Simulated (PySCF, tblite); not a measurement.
# C5H10BFS: geometry, infrared bands and NMR shifts

Wanted: the infrared bands and NMR shifts of C5H10BFS (`CCB[C@@H]1CS[C@@H]1F`), by calculation.

Computed with tblite 0.8.0 and PySCF 2.14.0, with density-fitted response routines of our own, on a single molecule in the gas phase. Atoms are numbered from 0 throughout.

**1. The molecule as given**

18 atoms, charge 0, multiplicity 1; geometry from: force field or distance geometry start.

Bonds of the start (Å): C0–C1 1.53, C1–B2 1.59, B2–C3 1.59, C3–C4 1.48, C4–S5 1.82, S5–C6 1.81, C6–F7 1.36, C6–C3 1.52, C0–H8 1.12, C0–H9 1.10, C0–H10 1.11, C1–H11 1.12, C1–H12 1.10, B2–H13 1.19, C3–H14 1.13, C4–H15 1.09, C4–H16 1.10, C6–H17 1.10.

**2. Geometry optimisation with GFN2-xTB**

Job settings and geometry (Å):

```
{"job": {"kind": "relax", "xc": "GFN2-xTB", "basis": "xTB"}, "charge": 0, "multiplicity": 1}
C      2.681400    -0.029900     0.257900
C      1.409600     0.444700    -0.438800
B      0.264800    -0.657200    -0.377400
C     -1.047600    -0.225700     0.413100
C     -2.295600    -0.987000     0.152300
S     -3.207000     0.567700     0.435400
C     -1.587800     1.052000    -0.213600
F     -1.578100     1.058800    -1.578500
H      2.477500    -0.354100     1.309100
H      3.103500    -0.844800    -0.348200
H      3.362500     0.844700     0.332400
H      1.084700     1.349900     0.134800
H      1.595000     0.796400    -1.462100
H      0.626600    -1.784000    -0.467800
H     -0.788400    -0.105000     1.503100
H     -2.478900    -1.325100    -0.870700
H     -2.519600    -1.712500     0.944900
H     -1.111500     1.917400     0.262500
```

Started as:

```console
$ OMP_NUM_THREADS=1 python probes_run.py task.json out
```

One launch serves the whole session: the jobs run in the order shown.

Output:

```text
step      E/eV     max force
  0    -678.99835    3.023
  1    -679.29951    1.437
  2    -679.48322    0.805
  3    -679.57160    0.780
  4    -679.60672    0.363
  5    -679.62807    0.320
  6    -679.64585    0.336
  7    -679.66024    0.279
  8    -679.67249    0.252
  9    -679.68399    0.242
 10    -679.69498    0.247
 11    -679.70629    0.277
 12    -679.71903    0.245
 13    -679.73256    0.249
 14    -679.74445    0.237
 15    -679.75341    0.189
 16    -679.76038    0.192
 17    -679.76633    0.187
 18    -679.77125    0.154
 19    -679.77493    0.145
 20    -679.77769    0.144
 21    -679.78018    0.117
 22    -679.78266    0.112
 23    -679.78488    0.101
 24    -679.78683    0.110
 25    -679.78892    0.102
 26    -679.79142    0.125
 27    -679.79400    0.122
 28    -679.79642    0.109
 29    -679.79887    0.124
 30    -679.80172    0.125
 31    -679.80482    0.122
 32    -679.80762    0.098
 33    -679.80984    0.117
 34    -679.81184    0.122
 35    -679.81406    0.109
 36    -679.81614    0.101
 37    -679.81767    0.083
 38    -679.81879    0.081
 39    -679.81961    0.091
 40    -679.82071    0.088
 41    -679.82174    0.078
 42    -679.82303    0.094
 43    -679.82377    0.106
 44    -679.82495    0.074
 45    -679.82560    0.050
 46    -679.82603    0.048
 47    -679.82644    0.058
 48    -679.82692    0.060
 49    -679.82731    0.036
 50    -679.82750    0.028
 51    -679.82761    0.026
 52    -679.82771    0.030
 53    -679.82784    0.034
 54    -679.82802    0.039
 55    -679.82820    0.033
 56    -679.82843    0.048
 57    -679.82881    0.060
 58    -679.82947    0.068
 59    -679.83042    0.093
 60    -679.83145    0.093
 61    -679.83235    0.087
 62    -679.83310    0.077
 63    -679.83398    0.068
 64    -679.83529    0.102
 65    -679.83674    0.109
 66    -679.83781    0.085
 67    -679.83862    0.064
 68    -679.83923    0.094
 69    -679.84008    0.097
 70    -679.84095    0.069
 71    -679.84203    0.058
 72    -679.84249    0.065
 73    -679.84328    0.062
 74    -679.84427    0.070
 75    -679.84533    0.072
 76    -679.84640    0.075
 77    -679.84756    0.079
 78    -679.84860    0.065
 79    -679.84910    0.051
 80    -679.84948    0.035
 81    -679.84966    0.043
 82    -679.84990    0.031
 83    -679.85020    0.040
 84    -679.85055    0.046
 85    -679.85089    0.045
 86    -679.85124    0.038
 87    -679.85156    0.040
 88    -679.85181    0.030
 89    -679.85197    0.028
 90    -679.85210    0.037
 91    -679.85227    0.043
 92    -679.85253    0.047
 93    -679.85291    0.057
 94    -679.85336    0.053
 95    -679.85380    0.049
 96    -679.85423    0.052
 97    -679.85467    0.050
 98    -679.85504    0.049
 99    -679.85530    0.032
100    -679.85546    0.024
101    -679.85558    0.021
102    -679.85568    0.019
103    -679.85575    0.015
104    -679.85578    0.009
```

Step by step: (not every step is listed)

```tsv
step	energy from step 0 (eV)	largest force (eV/Å)
0	0.0000	3.0227
1	-0.3012	1.4368
2	-0.4849	0.8054
3	-0.5733	0.7795
4	-0.6084	0.3631
5	-0.6297	0.3205
6	-0.6475	0.3364
7	-0.6619	0.2792
8	-0.6741	0.2522
17	-0.7680	0.1869
26	-0.7931	0.1248
35	-0.8157	0.1088
44	-0.8266	0.0736
53	-0.8295	0.0342
62	-0.8347	0.0767
71	-0.8437	0.0580
80	-0.8511	0.0350
89	-0.8536	0.0280
98	-0.8567	0.0487
99	-0.8570	0.0324
100	-0.8571	0.0242
101	-0.8572	0.0206
102	-0.8573	0.0189
103	-0.8574	0.0153
104	-0.8574	0.0092
```

Distances of close pairs at the start and the end, largest changes first:

```tsv
bond	before (Å)	after (Å)	change (Å)
C3–C4	1.485	1.540	+0.055
C0–H8	1.119	1.088	-0.031
C3–H14	1.127	1.097	-0.030
C1–H11	1.120	1.093	-0.027
C1–B2	1.590	1.566	-0.024
C0–H10	1.111	1.088	-0.023
S5–C6	1.810	1.827	+0.017
B2–H13	1.187	1.171	-0.016
```

The next job starts from the end point, and lists it.

**3. Harmonic vibrations with GFN2-xTB**

Job settings and geometry (Å):

```
{"job": {"kind": "ir", "xc": "GFN2-xTB", "basis": "xTB"}, "charge": 0, "multiplicity": 1}
C      2.883107    -0.051446     0.000729
C      1.440447     0.423321    -0.187706
B      0.318161    -0.625073     0.119243
C     -1.152773    -0.159719     0.473842
C     -2.332851    -1.049118     0.040245
S     -3.369086     0.399088    -0.394457
C     -1.717379     1.135467    -0.133115
F     -1.127048     1.499113    -1.312895
H      3.077162    -0.268865     1.048654
H      3.066412    -0.956920    -0.572046
H      3.588661     0.710040    -0.325327
H      1.298746     1.362916     0.352460
H      1.303609     0.689428    -1.243756
H      0.534427    -1.775635     0.096002
H     -1.184495    -0.042988     1.563970
H     -2.131619    -1.646442    -0.846724
H     -2.777307    -1.667666     0.815608
H     -1.726934     2.030816     0.493617
```

Output:

```text
mode    cm-1     km/mol
  1      47.4      1.06
  2      61.3      2.03
  3      85.0      1.22
  4     109.9      1.12
  5     209.2      0.10
  6     217.6      1.47
  7     286.0      0.90
  8     324.2      4.86
  9     337.8      7.02
 10     478.3      2.13
 11     554.4      5.76
 12     593.7      1.33
 13     725.4      6.82
 14     751.8     26.35
 15     771.7     63.71
 16     827.5      5.29
 17     894.1      2.61
 18     899.0     14.82
 19     941.6     92.23
 20     970.5     35.49
 21    1003.0     30.08
 22    1025.1     32.88
 23    1052.6     22.52
 24    1069.3      3.02
 25    1096.0      7.91
 26    1136.1     40.86
 27    1156.1     36.06
 28    1171.9     21.39
 29    1212.3     26.14
 30    1219.5      6.91
 31    1240.8     50.28
 32    1283.1     22.63
 33    1323.8     40.73
 34    1415.5      0.74
 35    1445.5     13.91
 36    1452.5      0.59
 37    1507.3      3.48
 38    1510.9      2.69
 39    2641.7    100.43
 40    2916.2      0.89
 41    2917.5     20.04
 42    2943.6     28.63
 43    2970.8     33.30
 44    3001.7     12.14
 45    3016.7     17.71
 46    3025.9     44.01
 47    3035.1     43.59
 48    3044.3     36.48
```

The strongest bands and the atoms that carry them (share of the mass-weighted mode):

```tsv
cm⁻¹	km/mol	atoms
772	63.7	C4 16 %, H13 15 %, B2 13 %
942	92.2	H13 25 %, H14 24 %, C6 16 %, F7 15 %
1136	40.9	C6 18 %, C3 13 %, H17 12 %
1241	50.3	H14 33 %, C3 30 %, H15 14 %
1324	40.7	H11 39 %, C1 31 %
2642	100.4	H13 92 %
3026	44.0	H10 83 %
3035	43.6	H8 77 %
```

**4. Shielding tensors: PBE0/pcSseg-1**

Same as in step 3 but for these lines:

```diff
@@ -1,2 +1,2 @@
-{"job": {"kind": "ir", "xc": "GFN2-xTB", "basis": "xTB"}, "charge": 0, "multiplicity": 1}
+{"job": {"kind": "nmr", "xc": "PBE0", "basis": "pcSseg-1"}, "charge": 0, "multiplicity": 1}
 C      2.883107    -0.051446     0.000729
```

Method: GIAO PBE0/pcSseg-1 NMR shielding, non-relativistic, gas phase.

Output:

```text
coarse grid: 15432 points
cycle   1  E = -718.7134744751  dE =  8.499e-01  |g| = 5.759e-01  |ddm| = 3.755e+00
cycle   2  E = -718.6760674982  dE =  3.741e-02  |g| = 7.698e-01  |ddm| = 1.021e+00
cycle   3  E = -718.7833738301  dE = -1.073e-01  |g| = 7.891e-02  |ddm| = 5.742e-01
cycle   4  E = -718.7844414780  dE = -1.068e-03  |g| = 3.427e-02  |ddm| = 9.055e-02
cycle   5  E = -718.7846909049  dE = -2.494e-04  |g| = 5.107e-03  |ddm| = 3.420e-02
cycle   6  E = -718.7846970302  dE = -6.125e-06  |g| = 2.028e-03  |ddm| = 9.381e-03
final grid: 144320 points
cycle   7  E = -718.8396191499  dE = -3.717e-05  |g| = 1.218e-02  |ddm| = 3.277e-02
cycle   8  E = -718.8395858572  dE =  3.329e-05  |g| = 1.682e-02  |ddm| = 2.892e-02
cycle   9  E = -718.8396557224  dE = -6.987e-05  |g| = 1.302e-03  |ddm| = 1.826e-02
cycle  10  E = -718.8396561184  dE = -3.960e-07  |g| = 2.608e-04  |ddm| = 1.461e-03
cycle  11  E = -718.8396561335  dE = -1.506e-08  |g| = 6.007e-05  |ddm| = 2.459e-04
cycle  12  E = -718.8396561341  dE = -6.532e-10  |g| = 3.061e-05  |ddm| = 8.770e-05
converged SCF energy = -718.8396561341

GIAO shielding tensors (ppm)
atom      isotropic    diamagn.    paramagn.     s11        s22        s33       span
  0 C      173.427     243.838     -70.411    159.026    174.707    186.548     27.522
  1 C      159.704     253.053     -93.349    135.278    160.913    182.921     47.643
  2 B       11.145     189.479    -178.334    -57.676    -18.160    109.271    166.947
  3 C      132.973     251.705    -118.732    106.848    134.047    158.025     51.177
  4 C      154.150     249.524     -95.374    134.154    146.280    182.017     47.863
  5 S      423.517    1054.461    -630.943    123.440    386.255    760.857    637.417
  6 C       79.686     239.764    -160.078     40.250     76.351    122.456     82.207
  7 F      336.162     477.434    -141.272    296.815    323.320    388.352     91.537
  8 H       30.678      28.656       2.022     26.498     28.750     36.786     10.288
  9 H       30.338      28.447       1.890     26.375     28.278     36.360      9.985
 10 H       30.442      27.341       3.101     25.490     28.601     37.235     11.746
 11 H       30.074      33.523      -3.449     24.742     31.427     34.054      9.312
 12 H       30.330      32.065      -1.735     23.981     31.166     35.842     11.861
 13 H       24.289      31.291      -7.002     17.735     26.521     28.610     10.875
 14 H       28.191      31.998      -3.807     25.205     28.948     30.420      5.214
 15 H       27.741      30.093      -2.352     24.462     26.260     32.500      8.038
 16 H       28.483      29.151      -0.668     24.873     26.375     34.201      9.328
 17 H       25.384      28.957      -3.573     20.542     27.380     28.230      7.688
```

Wall time 58 s (1 thread of Arm Neoverse N1, shared host); peak memory 0.86 GiB.

The references, computed at this level on geometries of the same kind, shield at (ppm): 1H TMS 31.72, 13C TMS 186.9, 19F CFCl3 170.9, 11B BF3·OEt2 100.1, 33S CS2 504. Their shielding less the atom's gives the shift. The references are single molecules in the gas phase, so shifts against H2O, NH3, PH3, H3PO4 or CFCl3 are not on the usual liquid scales and can be off by tens of ppm. Atoms listed in one row are averaged.

```tsv
atoms	environment	σ (ppm)	δ (ppm)	δ scaled to CDCl3
C6	sp3 CH bonded to F and S	79.7	107.2	98.3
C3	sp3 CH bonded to B	133.0	54.0	50.7
C4	sp3 CH2 bonded to S	154.2	32.8	25.7
C1	sp3 CH2 bonded to B	159.7	27.2	24.7
C0	methyl carbon	173.4	13.5	11.3
H13	hydrogen on a boron bonded to 2 C	24.29	7.43	–
H17	hydrogen on an sp3 CH bonded to F and S	25.38	6.33	6.08
H15	hydrogen on an sp3 CH2 bonded to S	27.74	3.98	3.85
H14	hydrogen on an sp3 CH bonded to B	28.19	3.53	3.43
H16	hydrogen on an sp3 CH2 bonded to S	28.48	3.23	3.15
H11	hydrogen on an sp3 CH2 bonded to B	30.07	1.64	1.65
H12	hydrogen on an sp3 CH2 bonded to B	30.33	1.39	1.41
H8, H9, H10	hydrogen on a methyl carbon	30.49	1.23	1.27
B2	boron bonded to 2 C, H	11.1	88.9	–
S5	sulfide sulfur	424	80	–
F7	fluorine on an sp3 carbon	336.2	-165.2	–
```

The scaled column applies a straight-line fit of computed shieldings to shifts measured in CDCl3, with any fitted terms for Cl, Br or S neighbours, and one for carbons that bear F (root-mean-square error 0.16 ppm for H, 1.9 ppm for C).

Charges from the same density, by scheme (e):

```tsv
atoms	Mulliken	IAO	Hirshfeld	ESP fit
C0	-0.26	-0.41	-0.12	-0.34
C1	-0.52	-0.40	-0.14	-0.19
B2	0.46	0.20	0.18	0.74
C3	-0.48	-0.27	-0.10	-0.91
C4	-0.26	-0.32	-0.07	0.17
S5	0.01	0.05	-0.03	-0.26
C6	0.11	0.10	0.06	0.48
F7	-0.31	-0.31	-0.10	-0.28
```

Mayer bond orders: C0–C1 1.06, C1–B2 1.02, B2–C3 0.88, C3–C4 1.00, C4–S5 1.01, S5–C6 1.06, C6–F7 0.89, C6–C3 0.98.

Ring of atoms C3, C4, S5, C6: NICS(0) -1.0, NICS(1) 0.2, NICS(1)zz 7.9 ppm (means of both faces).

**5. What came out**

```
                                                              quantity                                               value
                             strongest single infrared mode (GFN2-xTB)                               2642 cm⁻¹, 100 km/mol
                                          zero-point energy (GFN2-xTB)                                       88.5 kcal/mol
                                13C shifts against TMS (PBE0/pcSseg-1)                   107.2, 54.0, 32.8, 27.2, 13.5 ppm
1H shifts against TMS (PBE0/pcSseg-1, means over atoms taken as alike)  7.43, 6.33, 3.98, 3.53, 3.23, 1.64, 1.39, 1.23 ppm
                           11B shifts against BF3·OEt2 (PBE0/pcSseg-1)                                            88.9 ppm
                                33S shifts against CS2 (PBE0/pcSseg-1)                                              80 ppm
                              19F shifts against CFCl3 (PBE0/pcSseg-1)                                          -165.2 ppm
```

**Reading.** Over 104 steps the energy fell by 0.857 eV; of the close pairs, C3–C4 changed most, 1.485 to 1.540 Å. All 48 modes are real, so the xTB geometry is a minimum. The strongest single mode, at 2642 cm⁻¹, moves mainly H13. GFN2-xTB is a fitted tight-binding method: band positions and strengths are rough. Its intensities can rank the bands wrongly. C6 (sp3 CH bonded to F and S) lies farthest downfield among carbon, at 107.2 ppm; deshielded by the electronegative neighbour. At PBE0/pcSseg-1: The largest span, 637 ppm, is at S5, where the paramagnetic term is -631 ppm.
